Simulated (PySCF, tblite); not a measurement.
# C₂H₄Cl₂NSi₂ radical: geometry, infrared bands and EPR parameters

What infrared bands and EPR parameters should C₂H₄Cl₂NSi₂ radical (`[NH][Si@@H]1C=C(Cl)[Si@@H]1Cl`) show?

The runs use tblite 0.8.0 and PySCF 2.14.0, with density-fitted response routines of our own; the level of theory stands in each step. All values are computed, except where a source is named. Atoms count from 0, in the outputs and in this text.

## (1) The molecule as given

11 atoms, charge 0, multiplicity 2; geometry from: force field or distance geometry start.

Bonds of the start (Å): N0–Si1 1.74, Si1–C2 1.88, C2–C3 1.37, C3–Cl4 1.80, C3–Si5 1.93, Si5–Cl6 2.04, Si5–Si1 2.21, N0–H7 1.02, Si1–H8 1.50, C2–H9 1.09, Si5–H10 1.50.

## (2) Geometry optimisation with GFN2-xTB

What the job is given:

```
{"job": {"kind": "relax", "xc": "GFN2-xTB", "basis": "xTB"}, "charge": 0, "multiplicity": 2}
N      1.658800    -0.563400    -1.802900
Si     0.811400    -0.757600    -0.291900
C     -1.052400    -0.688300    -0.519800
C     -1.448300     0.306100     0.328800
Cl    -3.095200     0.924400     0.727300
Si     0.237100     0.920700     1.027700
Cl     0.364200     2.855000     0.385100
H      2.659200    -0.469000    -1.603600
H      1.229700    -2.032500     0.381200
H     -1.661000    -1.316200    -1.177500
H      0.301800     0.823500     2.519700
```

Launch:

```console
$ OMP_NUM_THREADS=1 python probes_run.py task.json out
```

The driver reads the jobs from task.json and runs them one after another.

**Question.** This job is followed by: GFN2-xTB harmonic vibrations, gas phase; UKS B3LYP, pcH-1 on C Cl H N Si, non-relativistic, mean-field spin-orbit, GIAO. What will the session give for the following? strongest single infrared mode (GFN2-xTB); zero-point energy (GFN2-xTB); g(iso) (B3LYP); ⟨S²⟩; largest a(iso); surface potential, least and greatest.

As calculated:

| quantity | value |
| --- | --- |
| strongest single infrared mode (GFN2-xTB) | 1296 cm⁻¹, 203 km/mol |
| zero-point energy (GFN2-xTB) | 33.9 kcal/mol |
| g(iso) (B3LYP) | 2.00447 |
| ⟨S²⟩ | 0.754 (exact 0.75) |
| largest a(iso) | 29Si on Si5, -521.1 MHz |
| surface potential, least and greatest | -1.83 V and 1.49 V |

The optimisation took 96 steps and gained 1.323 eV; among the close pairs (by a distance rule), Si1–Si5 changed most, from 2.211 to 3.495 Å. No mode is imaginary among the 27: a minimum at this level. The strongest single mode, at 1296 cm⁻¹, moves mainly N0 and Si1. Unscaled tight-binding wavenumbers are off by several per cent, some by more. Its intensities can rank the bands wrongly. The structure rearranged or came apart on optimisation; the results belong to the end geometry, not to the formula as drawn. Si5 carries the largest spin population, 0.82 e. The isotropic g lies 2.2 ppt above the free-electron value.

Wall times with 11 atoms in the input: PySCF, 1.8 min, on one thread of Arm Neoverse V1. The hosts were shared with other jobs.
